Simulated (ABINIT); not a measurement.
Runs of ABINIT 10.8.3 (patched build) on SiP. Symmetry: Pm-3m, No. 221, cubic system. The conventional cell has a = 3.052 Å, b = 3.052 Å, c = 3.052 Å, α = 90.00°, β = 90.00°, γ = 90.00°. Si (site symmetry m-3m) has 8 P at 2.64 Å as nearest neighbours. Around P (site symmetry m-3m) lie 8 Si at 2.64 Å. The cell was built by a generator and needn't be a form met in nature.

```csv
task,level,potentials or basis,cell,k mesh,cutoff (eV),fine-grid cutoff,stop of the response cycle (tolvrs),q mesh,acoustic sum rule (asr),cell freedom (optcell),gap on the mesh (eV),pressure (GPa)
single point,AM05,JTH PAW PBE v2.0,as given,7 × 7 × 7,544,1088.46 eV,-,-,-,-,none,-4.5
single point,PBE+D3(BJ),SG15 NC PBE v1.2,cell relaxed,7 × 7 × 7,816,-,-,-,-,-,none,-0.1
phonon dispersion,AM05,JTH PAW PBE v2.0,as given,"6 × 6 × 6, shifted",544,1088.46 eV,1e-09,2 × 2 × 2,1,-,-,(a)
relaxation of cell and atoms,PBE+D3(BJ),SG15 NC PBE v1.2,relaxed,7 × 7 × 7,816,-,-,-,-,2,none,0.0
```

Alike in all rows: no spin polarisation; smearing fermi-dirac 0.05 eV.

Problem. Estimate the missing entries.

Solution. (a) -6.3.

Caveats: the PAW data sets were made with another functional, which shifts forces and pressure a little (some runs); pairwise dispersion overbinds metals, which lowers pressure and volume (some runs); the mesh is coarse for a metal's response (some runs); some modes are imaginary (some runs); the cell is more than 3 GPa from zero pressure, which shifts response properties (some runs).

A gap of «none» marks a metal or a gap under the smearing width.

Timing: 4 timed runs behind this took 4.2 s to 5.8 min of wall time each, on one thread of Arm Neoverse V2. For example: PBE+D3(BJ) single point, 4.2 s; AM05 single point, 7.1 s; PBE+D3(BJ) cell relaxation, 21 s. Each time covers all that its run computed. The hosts were shared, so the times are rough.
